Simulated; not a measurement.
**B2F3: a trial structure relaxed**

Aim: relax B2F3 from this start, tetradymite type (R-3m, No. 166), and see where it ends.

Method: DFT PBE, scalar-relativistic, plane waves, PAW.

1 further run of the same task is left out (set aside as unsound or not needed).

## Step 1: The starting structure

It takes space group R-3m (No. 166, trigonal). Conventional cell: a = 2.828 Å, b = 2.828 Å, c = 19.667 Å, α = 90.00°, β = 90.00°, γ = 120.00°. B (site symmetry 3m) has 6 F at 1.98 to 2.09 Å as nearest neighbours. Around F (site symmetry -3m) lie 6 B at 2.09 Å. Around F (site symmetry 3m) lie 3 B at 1.98 Å.

Structure file:

```cif
data_structure
_symmetry_space_group_name_H-M 'P 1'
_symmetry_Int_Tables_number 1
_cell_length_a 6.7559
_cell_length_b 6.7559
_cell_length_c 6.7559
_cell_angle_alpha 24.166
_cell_angle_beta 24.166
_cell_angle_gamma 24.166
_cell_volume 45.42
loop_
_atom_site_label
_atom_site_type_symbol
_atom_site_fract_x
_atom_site_fract_y
_atom_site_fract_z
_atom_site_occupancy
B1 B 0.40000 0.40000 0.40000 1
B2 B 0.60000 0.60000 0.60000 1
F1 F 0.00000 0.00000 0.00000 1
F2 F 0.20950 0.20950 0.20950 1
F3 F 0.79050 0.79050 0.79050 1
```

## Step 2: A first look at the start

The input, input.yaml:

```yaml
crystal:
  lattice:
    - [1.4142054319, 0.8164918868, 6.5555595406]
    - [-1.4142054319, 0.8164918868, 6.5555595406]
    - [0.0, -1.6329837736, 6.5555595406]
  atoms:
    - { symbol: B, position: [0.4, 0.4, 0.4] }
    - { symbol: B, position: [0.6, 0.6, 0.6] }
    - { symbol: F, position: [0.0, 0.0, 0.0] }
    - { symbol: F, position: [0.2095, 0.2095, 0.2095] }
    - { symbol: F, position: [0.7905, 0.7905, 0.7905] }
basis:
  ecutwfc: 420
kpoints:
  mp_grid: { grid: [6, 6, 6] }
hamiltonian:
  xc: pbe
scf:
  occupations: { method: gaussian, width: 0.1 }
  lower_state_search: "off"
output:
  forces: true
  stress: true
  eigenvalues: true
```

Command:

```sh
dft run input.yaml --threads 1 --pin off --max-ram 2560MiB --backend cpu --events-out ev --progress --plain --runs-dir out
```

What it wrote, shortened:

```text
[...]
SCF converged after 6 iterations
Free energy (F): -2726.696211 eV
[...]
E sigma→0 (E₀):  -2726.691575 eV
Entropy (-TS):   -0.009273 eV (-1.855 meV/atom)
Fermi energy:    6.695617 eV
[...]
--- Forces (eV/Å), atoms counted from 1 ---
  atom   1  B      0.00000000    -0.00000000     2.06165702
  atom   2  B     -0.00000000     0.00000000    -2.06165702
  atom   3  F     -0.00000000     0.00000000     0.00000000
  atom   4  F      0.00000000     0.00000000     2.14890117
  atom   5  F     -0.00000000    -0.00000000    -2.14890117
[...]
--- Stress (GPa, compression-positive) ---
       10.458380       0.000000      -0.000000
        0.000000      10.458380       0.000000
       -0.000000       0.000000      13.862693
  P = ⅓ Tr σ = 11.5932 GPa (115.932 kbar)
--- Band table (eV; the first three rows and the last of 32) ---
  k-point 0: bands = ["-19.4317", "-18.6312", "-17.7967", "-3.4809", "-1.8688", "0.5613", "0.5613", "1.3039", "1.3039", "1.3729", "1.7650", "1.7650", "3.2256", "6.8658", "7.6951", "10.6915", "11.1917", "11.1917", "12.0652"]
[...]
```

It took 1.4 s on 1 thread of Arm Neoverse V2, shared host; peak memory 0.29 GiB.

Read-out: pressure 11.6 GPa, largest force 2.15 eV/Å, gap on this mesh none (metal). With stress or forces this large, a rough relaxation on a coarse mesh goes ahead of the careful one.

## Step 3: Coarse relaxation

Edit input.yaml of step 2 so:

```diff
@@ -24 +24,6 @@
   eigenvalues: true
+relax:
+  adjacent_minimum: "off"
+  f_tol: 0.04
+  max_steps: 70
+  cell: { stress_tol: 0.4 }
```

Command:

```sh
dft run input.yaml --threads 1 --pin off --max-ram 2560MiB --backend cpu --events-out ev --progress --plain --runs-dir out
```

What it wrote:

```text
Warning: RAYON_NUM_THREADS=1 ignored (pool sized by the plan → 1); use --threads N
basis.fft_grid_basis auto: the FFT boxes are laid along the combinations [[1, 0, -1], [0, 1, -1], [0, 0, 1]] of the cell's own vectors, 2.828, 2.828 and 6.756 Å long. The dense box has 20×20×48 points. Along the cell's own vectors, as sized, it would have 48×48×48, 5.76 times as many. Of the 12 symmetry operations that the crystal satisfies within crystal.symmetry.tolerance (time reversal apart; of a slab, those that keep its plane) the dense box along the cell's own vectors carries 12, and the one as laid loses 8 of those. basis.fft_grid_basis: typed keeps the cell's own vectors: state it where this run's energies or levels are differenced outside the engine with another run's, or held beside a run that keeps those vectors.
Engine: dft, aarch64-unknown-linux-gnu
Pseudopotentials: kind: paw
Pseudopotential: B, paw, valence charge 3, recommended cutoff 420 eV (normal), B.paw
Pseudopotential: F, paw, valence charge 7, recommended cutoff 420 eV (normal), F.paw
Functional definition: PBE
  parameter kappa = 0.804
  parameter beta = 0.06672455060314922
  exchange = pbe_x(kappa = kappa, mu = beta*pi^2/3)
  correlation = pbe_c(beta = beta)
Crystal: 5 atoms, lattice volume = 45.418 Å³
Basis set: ecut = 420 eV, 879 PW (Γ), FFT grids on a1−a3, a2−a3, a3, exchange–correlation on 40×40×96 points (8 copies of the dense FFT grid, shifted against one another)
Bands: 19, of which v1, the nominal top of the filled ones, is band 14 counted from 1 (13 counted from 0)
Symmetry: 12 space group operations
Space group: R-3m (ITA 166), of the structure as read, at distance tolerance 3.6e-5 Å
k-points: 32 of 216
Non-local potential: B, projectors of the file, l = 0: 2, l = 1: 2, l = 2: 1
Non-local potential: F, projectors of the file, l = 0: 2, l = 1: 2, l = 2: 1
PAW form: soft (Blöchl's): semilocal exchange-correlation on the pseudo side does not see the compensation charge
PAW one-centre angular grid: B, 110 points (default); XC on 64 Gauss nodes
PAW one-centre angular grid: F, 110 points (default); XC on 64 Gauss nodes
Initial density: superposition of atomic densities (neutral atoms: chi_scale 0, normalization atom), corrected by the library's trained network
Initial wavefunctions: pseudopotential atomic-orbital guess
Functional: x = pbe(κ = 0.804, μ = 0.2195149727645171), c = pbe(β = 0.06672455060314922)
SCF iter   1: F=—  HF=-2726.697072 eV  |F-HF|=—  |Δ(HF+E_count)|=         —  Δρ=9.65e-3  dr2=1.83e-2  ethr=1.77e-3  ⟨swp⟩=5.2  Hψ=2520  notcnv=0
preconditioner: auto → none  [metal: Δε(μ)=0.049 eV  Ē_g=13.622 eV  σ=0.100 eV  W_gap=0.27  n_scr=4 (ndim 8)  ℏωp=28.6 eV  f_vac=0.002  D(μ)=1.71/eV (n_scr^D=10)  sad-step TF]
SCF iter   2: F=—  HF=-2726.696269 eV  |F-HF|=—  |Δ(HF+E_count)|=   8.03e-4  Δρ=5.23e-3  dr2=8.13e-3  ethr=6.76e-5  ⟨swp⟩=1.0  Hψ=864  notcnv=0
SCF iter   3: F=—  HF=-2726.696243 eV  |F-HF|=—  |Δ(HF+E_count)|=   2.64e-5  Δρ=8.49e-4  dr2=1.25e-4  ethr=3.01e-5  ⟨swp⟩=2.8  Hψ=1016  notcnv=0
SCF iter   4: F=—  HF=-2726.696236 eV  |F-HF|=—  |Δ(HF+E_count)|=   6.62e-6  Δρ=1.71e-4  dr2=1.16e-5  ethr=4.63e-7  ⟨swp⟩=2.1  Hψ=901  notcnv=0
SCF iter   5: F=—  HF=-2726.696212 eV  |F-HF|=—  |Δ(HF+E_count)|=   2.37e-5  Δρ=8.96e-5  dr2=5.66e-6  ethr=4.28e-8  ⟨swp⟩=2.0  Hψ=1012  notcnv=0
SCF iter   6: F=-2726.696211 eV  HF=-2726.696211 eV  |F-HF|=4.67e-10  |Δ(HF+E_count)|=   1.09e-6  Δρ=1.23e-5  dr2=4.88e-8  ethr=3.70e-10  ⟨swp⟩=6.1  Hψ=2816  notcnv=0
SCF 1 converged in 6 iterations: F = -2726.696211 eV  dr2 = 4.88e-8
relax step   1: F+E_penalty+E_count = -2726.69621129 eV  Δ(F+E_penalty+E_count) = +0.000e0 eV  max|allowed force component| = 2.149e0 eV/Å  Δτ_max = 0.0000 Å  P = +11.593 GPa  Ω = 45.418 Å³  (6 SCF iters, dr2 threshold 1.00e-7 eV, accepted)
Crystal: 5 atoms, lattice volume = 50.817 Å³
Basis set: ecut = 420 eV, 989 PW (Γ), FFT grids on a1−a3, a2−a3, a3, exchange–correlation on 40×40×96 points (8 copies of the dense FFT grid, shifted against one another)
Initial density: handed on by an earlier stage of this run
Initial wavefunctions: those handed on with the density
iter 1 solved again at ethr=2.78e-4 eV; its pass at ethr=3.10e-3 eV (dr2=7.50e-2 eV) is discarded
SCF iter   1: F=—  HF=-2727.411815 eV  |F-HF|=—  |Δ(HF+E_count)|=         —  Δρ=1.41e-2  dr2=7.62e-2  ethr=2.78e-4  ⟨swp⟩=1.0  Hψ=3453  notcnv=0
preconditioner: auto → LDOS  [metal: Δε(μ)=0.104 eV  Ē_g=13.530 eV  σ=0.100 eV  W_gap=0.44  n_scr=4 (ndim 8)  ℏωp=27.1 eV  f_vac=0.019  D(μ)=1.04/eV (n_scr^D=4)  β→1.0]
SCF iter   2: F=—  HF=-2727.399441 eV  |F-HF|=—  |Δ(HF+E_count)|=   1.24e-2  Δρ=3.51e-3  dr2=1.04e-2  ethr=2.78e-4  ⟨swp⟩=2.0  Hψ=1110  notcnv=0
SCF iter   3: F=—  HF=-2727.396794 eV  |F-HF|=—  |Δ(HF+E_count)|=   2.65e-3  Δρ=1.85e-3  dr2=1.86e-3  ethr=3.85e-5  ⟨swp⟩=2.0  Hψ=1011  notcnv=0
SCF iter   4: F=—  HF=-2727.396343 eV  |F-HF|=—  |Δ(HF+E_count)|=   4.51e-4  Δρ=5.34e-4  dr2=1.34e-4  ethr=6.87e-6  ⟨swp⟩=2.7  Hψ=1060  notcnv=0
SCF iter   5: F=—  HF=-2727.396323 eV  |F-HF|=—  |Δ(HF+E_count)|=   1.98e-5  Δρ=1.06e-4  dr2=5.39e-6  ethr=4.97e-7  ⟨swp⟩=2.8  Hψ=971  notcnv=0
SCF iter   6: F=-2727.396324 eV  HF=-2727.396324 eV  |F-HF|=6.49e-8  |Δ(HF+E_count)|=   6.35e-7  Δρ=2.44e-5  dr2=1.90e-7  ethr=1.85e-9  ⟨swp⟩=5.8  Hψ=2612  notcnv=0
SCF 2 converged in 6 iterations: F = -2727.396324 eV  dr2 = 1.90e-7
relax step   2: F+E_penalty+E_count = -2727.39632367 eV  Δ(F+E_penalty+E_count) = -7.001e-1 eV  max|allowed force component| = 7.168e-1 eV/Å  Δτ_max = 0.1498 Å  P = +0.984 GPa  Ω = 50.817 Å³  energy of the carried Pulay correction = -2.521e-2 eV  (6 SCF iters, dr2 threshold 5.00e-7 eV, accepted)
Crystal: 5 atoms, lattice volume = 52.359 Å³
iter 1 solved again at ethr=3.11e-5 eV; its pass at ethr=3.10e-3 eV (dr2=8.40e-3 eV) is discarded
SCF iter   1: F=—  HF=-2727.473397 eV  |F-HF|=—  |Δ(HF+E_count)|=         —  Δρ=7.80e-3  dr2=8.57e-3  ethr=3.11e-5  ⟨swp⟩=1.0  Hψ=3418  notcnv=0
preconditioner: auto → LDOS  [insulator: Δε(μ)=0.195 eV  Ē_g=13.525 eV  σ=0.100 eV  W_gap=0.61  n_scr=4 (ndim 8)  ℏωp=26.7 eV  f_vac=0.029  D(μ)=0.94/eV (n_scr^D=4)  ε∞_Penn≈4.9  β→1.0]
SCF iter   2: F=—  HF=-2727.473458 eV  |F-HF|=—  |Δ(HF+E_count)|=   6.08e-5  Δρ=2.28e-3  dr2=2.57e-3  ethr=3.11e-5  ⟨swp⟩=2.0  Hψ=982  notcnv=0
SCF iter   3: F=—  HF=-2727.472581 eV  |F-HF|=—  |Δ(HF+E_count)|=   8.77e-4  Δρ=8.54e-4  dr2=3.42e-4  ethr=9.51e-6  ⟨swp⟩=2.0  Hψ=949  notcnv=0
SCF iter   4: F=—  HF=-2727.472545 eV  |F-HF|=—  |Δ(HF+E_count)|=   3.59e-5  Δρ=1.48e-4  dr2=8.22e-6  ethr=1.27e-6  ⟨swp⟩=2.5  Hψ=1012  notcnv=0
SCF iter   5: F=-2727.472544 eV  HF=-2727.472544 eV  |F-HF|=6.79e-8  |Δ(HF+E_count)|=   1.31e-6  Δρ=3.56e-5  dr2=4.62e-7  ethr=1.85e-9  ⟨swp⟩=3.2  Hψ=2443  notcnv=0
SCF 3 converged in 5 iterations: F = -2727.472544 eV  dr2 = 4.62e-7
relax step   3: F+E_penalty+E_count = -2727.47254376 eV  Δ(F+E_penalty+E_count) = -7.622e-2 eV  max|allowed force component| = 2.310e-1 eV/Å  Δτ_max = 0.0785 Å  P = +0.136 GPa  Ω = 52.359 Å³  energy of the carried Pulay correction = -3.190e-2 eV  (5 SCF iters, dr2 threshold 5.00e-7 eV, accepted)
[... from here on, the SCF cycles and remarks between the steps are left out ...]
relax step   4: F+E_penalty+E_count = -2727.47832381 eV  Δ(F+E_penalty+E_count) = -5.780e-3 eV  max|allowed force component| = 1.182e-1 eV/Å  Δτ_max = 0.0467 Å  P = -1.098 GPa  Ω = 53.553 Å³  energy of the carried Pulay correction = -3.694e-2 eV  (5 SCF iters, dr2 threshold 5.00e-7 eV, accepted)
relax step   5: F+E_penalty+E_count = -2727.48202535 eV  Δ(F+E_penalty+E_count) = -3.702e-3 eV  max|allowed force component| = 3.255e-2 eV/Å  Δτ_max = 0.0131 Å  P = -0.220 GPa  Ω = 53.365 Å³  energy of the carried Pulay correction = -3.616e-2 eV  (5 SCF iters, dr2 threshold 5.00e-7 eV, accepted)
relax step   6: F+E_penalty+E_count = -2727.58739104 eV  Δ(F+E_penalty+E_count) = -1.054e-1 eV  max|allowed force component| = 3.980e-2 eV/Å  Δτ_max = 0.0000 Å  P = +2.994 GPa  Ω = 53.365 Å³  stress off target by 3.66e0 GPa  SCF on the basis re-selected at this cell (its energy is not comparable with the rows above)  (7 SCF iters)
relax step   7: F+E_penalty+E_count = -2727.60698166 eV  Δ(F+E_penalty+E_count) = -1.959e-2 eV  max|allowed force component| = 1.671e-2 eV/Å  Δτ_max = 0.0483 Å  P = +1.531 GPa  Ω = 55.180 Å³  energy of the carried Pulay correction = -9.098e-3 eV  (6 SCF iters, dr2 threshold 5.00e-7 eV, accepted)
relax step   8: F+E_penalty+E_count = -2727.60783879 eV  Δ(F+E_penalty+E_count) = -8.571e-4 eV  max|allowed force component| = 3.902e-2 eV/Å  Δτ_max = 0.0551 Å  P = +0.242 GPa  Ω = 57.237 Å³  energy of the carried Pulay correction = -2.348e-2 eV  (6 SCF iters, dr2 threshold 5.00e-7 eV, accepted)
relax step   9: F+E_penalty+E_count = -2727.63821917 eV  Δ(F+E_penalty+E_count) = -3.038e-2 eV  max|allowed force component| = 4.035e-2 eV/Å  Δτ_max = 0.0000 Å  P = +0.606 GPa  Ω = 57.237 Å³  stress off target by 1.13e0 GPa  SCF on the basis re-selected at this cell (its energy is not comparable with the rows above)  (6 SCF iters)
relax step  10: F+E_penalty+E_count = -2727.63742227 eV  Δ(F+E_penalty+E_count) = +7.969e-4 eV  max|allowed force component| = 3.552e-2 eV/Å  Δτ_max = 0.0501 Å  P = +0.155 GPa  Ω = 58.883 Å³  energy of the carried Pulay correction = -8.050e-3 eV  (5 SCF iters, dr2 threshold 5.00e-7 eV, accepted)
relax step  11: F+E_penalty+E_count = -2727.63502428 eV  Δ(F+E_penalty+E_count) = +2.398e-3 eV  max|allowed force component| = 1.150e-2 eV/Å  Δτ_max = 0.0178 Å  P = -0.017 GPa  Ω = 59.473 Å³  energy of the carried Pulay correction = -1.152e-2 eV  (7 SCF iters, accepted)
relax step  12: F+E_penalty+E_count = -2727.64917698 eV  Δ(F+E_penalty+E_count) = -1.415e-2 eV  max|allowed force component| = 1.093e-2 eV/Å  Δτ_max = 0.0000 Å  P = +0.144 GPa  Ω = 59.473 Å³  stress off target by 4.71e-1 GPa  SCF on the basis re-selected at this cell (its energy is not comparable with the rows above)  (5 SCF iters)
relax step  13: F+E_penalty+E_count = -2727.64697939 eV  Δ(F+E_penalty+E_count) = +2.198e-3 eV  max|allowed force component| = 5.264e-3 eV/Å  Δτ_max = 0.0293 Å  P = +0.014 GPa  Ω = 60.412 Å³  energy of the carried Pulay correction = -4.396e-3 eV  (5 SCF iters, dr2 threshold 5.00e-7 eV, accepted)
iter 1 solved again at ethr=8.41e-8 eV; its pass at ethr=3.10e-3 eV (dr2=2.27e-5 eV) is discarded
SCF iter   1: F=—  HF=-2727.652064 eV  |F-HF|=—  |Δ(HF+E_count)|=         —  Δρ=2.58e-4  dr2=5.92e-6  ethr=8.41e-8  ⟨swp⟩=3.0  Hψ=4240  notcnv=0
preconditioner: auto → LDOS  [insulator: Δε(μ)=0.344 eV  Ē_g=13.326 eV  σ=0.100 eV  W_gap=0.73  n_scr=4 (ndim 8)  ℏωp=24.8 eV  f_vac=0.148  D(μ)=1.01/eV (n_scr^D=4)  ε∞_Penn≈4.5  β→1.0]
SCF iter   2: F=—  HF=-2727.652102 eV  |F-HF|=—  |Δ(HF+E_count)|=   3.77e-5  Δρ=9.32e-5  dr2=2.54e-6  ethr=2.19e-8  ⟨swp⟩=2.0  Hψ=1044  notcnv=0
SCF iter   3: F=—  HF=-2727.652101 eV  |F-HF|=—  |Δ(HF+E_count)|=   2.92e-7  Δρ=3.32e-5  dr2=5.52e-7  ethr=9.40e-9  ⟨swp⟩=2.0  Hψ=1042  notcnv=0
SCF iter   4: F=—  HF=-2727.652101 eV  |F-HF|=—  |Δ(HF+E_count)|=   1.18e-7  Δρ=6.87e-6  dr2=1.54e-8  ethr=2.04e-9  ⟨swp⟩=2.9  Hψ=1117  notcnv=0
SCF iter   5: F=-2727.652101 eV  HF=-2727.652101 eV  |F-HF|=6.64e-11  |Δ(HF+E_count)|=  5.28e-10  Δρ=1.28e-6  dr2=5.55e-10  ethr=1.19e-11  ⟨swp⟩=4.7  Hψ=2272  notcnv=0
SCF 14 converged in 5 iterations: F = -2727.652101 eV  dr2 = 5.55e-10
relax step  14: F+E_penalty+E_count = -2727.65210135 eV  Δ(F+E_penalty+E_count) = -5.122e-3 eV  max|allowed force component| = 5.395e-3 eV/Å  Δτ_max = 0.0000 Å  P = +0.071 GPa  Ω = 60.412 Å³  stress off target by 2.96e-1 GPa  SCF on the basis re-selected at this cell (its energy is not comparable with the rows above)  (5 SCF iters)
basis re-selected at this cell: Δ(F+E_penalty+E_count) = -5.122e-3 eV, ΔP = +0.057 GPa vs the last step (what re-selecting the basis moved, of the pressure what is left beyond the Pulay correction that the steps carried, after the strain that the cell walked since its last selection, with what the two solves' SCF thresholds leave and, on support functions, any second-order correction that the steps lacked; it is no measure of the basis error at this ecutwfc). This SCF's stress stands 2.96e-1 GPa from its target on what of the cell is left free (relax.cell.stress_tol is 4.00e-1 GPa) and its largest allowed force component is 5.40e-3 eV/Å (relax.f_tol is 4.00e-2 eV/Å): within both
SCF converged after 5 iterations
Free energy (F): -2727.652101 eV
Harris-Foulkes:  -2727.652101 eV  (|F-HF|=6.64e-11)
Internal energy: -2727.647048 eV  (E = F + TS)
E sigma→0 (E₀):  -2727.649575 eV
Entropy (-TS):   -0.005054 eV (-1.011 meV/atom)
Fermi energy:    3.681406 eV
--- Per-component energies (eV) ---
  E_band       = -173.222928
  E_kinetic    = 678.717561
  E_local      = -2141.383397  (includes V_loc(G=0)·N_el)
  E_nonlocal   = 253.251790
  E_hartree    = 802.807812
  E_xc         = -293.618434
  E_vxc        = -369.921100  (∫ρ·V_xc dr)
  E_paw        = -755.117437  (= ΣΔE_a)
  E_vpaw       = -199.508382  (= ΣTr[D̂ρ^β])
  E_aug_tail   = 0.006017  (compensation charges beyond the density's cutoff)
  E_ewald      = -1272.310960
  E_smearing   = -0.005054  (= −TS)
  E_closure    = -0.000000  (closes the sum)
  Σ components = -2727.652101   (vs F -2727.652101, Δ=0.00e0)
--- Forces (eV/Å), atoms counted from 1 ---
  atom   1  B      0.00000000     0.00000000     0.00267441
  atom   2  B     -0.00000000    -0.00000000    -0.00267441
  atom   3  F      0.00000000     0.00000000     0.00000000
  atom   4  F      0.00000000     0.00000000     0.00539512
  atom   5  F     -0.00000000    -0.00000000    -0.00539512
  max |Σ_I F_I| component: 3.70e-17 eV/Å
--- Stress (GPa, compression-positive) ---
       -0.041443       0.000000      -0.000000
        0.000000      -0.041443      -0.000000
       -0.000000      -0.000000       0.295791
  P = ⅓ Tr σ = 0.0710 GPa (0.710 kbar)
--- Band table (eV; the first three rows and the last of 32) ---
  k-point 0: bands = ["-21.6698", "-21.5841", "-20.3426", "-4.9869", "-3.9378", "-2.4521", "-2.4521", "-2.4387", "-2.4387", "-1.3985", "-0.9844", "-0.9844", "0.6045", "2.5318", "4.5030", "6.9715", "7.8492", "7.8492", "8.3504"]
  k-point 1: bands = ["-21.5689", "-21.4984", "-20.2759", "-4.9420", "-4.1846", "-3.1303", "-3.0276", "-2.6477", "-2.6074", "-1.5604", "-1.3858", "-1.0525", "1.6698", "3.0117", "5.2709", "6.5991", "7.6503", "7.9442", "8.0125"]
  k-point 2: bands = ["-21.3567", "-21.3208", "-20.1409", "-5.3662", "-4.9919", "-3.8073", "-3.1569", "-3.0043", "-2.9232", "-2.1126", "-1.4500", "-1.1906", "2.8364", "3.3076", "5.8128", "6.6296", "7.3479", "7.8803", "8.2167"]
  k-point 31: bands = ["-21.6457", "-21.6099", "-20.3408", "-5.0563", "-3.7728", "-2.4481", "-2.4481", "-2.4433", "-2.4433", "-1.6488", "-0.9846", "-0.9846", "0.9825", "2.2084", "4.6665", "6.8349", "7.8546", "7.8546", "8.3443"]
--- Relaxed structure (10 steps of the walk, 10 accepted, 4 SCFs on fresh bases) ---
  F+E_penalty+E_count = -2727.65210135 eV   max|allowed force component| = 5.395e-3 eV/Å   (the final SCF, on the basis selected at the relaxed cell)
  cell:  # Å, volume = 60.4120 Å³
    - [1.504305327278483, 0.8685110856476205, 7.70655712357402]
    - [-1.504305327278483, 0.8685110856476205, 7.70655712357402]
    - [-2.8606860716039548e-33, -1.7370221712952405, 7.70655712357402]
  atoms:
    - { symbol: B, position: [0.39561176205431947, 0.39561176205431947, 0.39561176205431947] }
    - { symbol: B, position: [0.6043882379456805, 0.6043882379456805, 0.6043882379456805] }
    - { symbol: F, position: [3.351836543159336e-19, 3.35183654315922e-19, 3.351836543159277e-19] }
    - { symbol: F, position: [0.23435240164397333, 0.23435240164397333, 0.2343524016439733] }
    - { symbol: F, position: [0.7656475983560265, 0.7656475983560265, 0.7656475983560266] }
```

Run time: 24 s. Hardware: 1 thread of Arm Neoverse V2, shared host; peak memory 0.33 GiB.

Relaxation path:

| step | energy from step 1 (eV/cell) | largest force component (eV/Å) | pressure (GPa) | volume (Å³) |
| --- | --- | --- | --- | --- |
| 1 | 0.0000 | 2.1489 | 11.59 | 45.42 |
| 2 | -0.7001 | 0.7168 | 0.98 | 50.82 |
| 3 | -0.7763 | 0.2310 | 0.14 | 52.36 |
| 4 | -0.7821 | 0.1182 | -1.10 | 53.55 |
| 5 | -0.7858 | 0.0326 | -0.22 | 53.37 |
| 6 | -0.8912 | 0.0398 | 2.99 | 53.37 |
| 7 | -0.9108 | 0.0167 | 1.53 | 55.18 |
| 8 | -0.9116 | 0.0390 | 0.24 | 57.24 |
| 9 | -0.9420 | 0.0404 | 0.61 | 57.24 |
| 10 | -0.9412 | 0.0355 | 0.15 | 58.88 |
| 11 | -0.9388 | 0.0115 | -0.02 | 59.47 |
| 12 | -0.9530 | 0.0109 | 0.14 | 59.47 |
| 13 | -0.9508 | 0.0053 | 0.01 | 60.41 |
| 14 | -0.9559 | 0.0054 | 0.07 | 60.41 |

Step 1 is the start. Steps 6, 9, 12, 14 each repeat the geometry before them on a plane-wave basis chosen anew, so the energy can jump there without any move. The walk judges its steps with a correction for the finite basis (Pulay term) that this column leaves out, so accepted steps can climb here and lower ones be refused.

Lengths and angles in the start's conventional setting:

|  | before | after | change |
| --- | --- | --- | --- |
| a (Å) | 2.828 | 3.009 | +6.4 % |
| b (Å) | 2.828 | 3.009 | +6.4 % |
| c (Å) | 19.667 | 23.120 | +17.6 % |
| volume (Å³/atom) | 9.08 | 12.08 | +33.0 % |
| shortest distance (Å) | 1.983 | 1.933 | -2.5 % |
| space group (0.01 Å) | R-3m | R-3m | same |

The end holds layers, chains or molecules that no bond joins, and this functional has no dispersion term, so the space between them comes out too large.

The run keeps the 12 symmetry operations of the start, so it could not have lowered the symmetry.

[end of part 1 of 2]
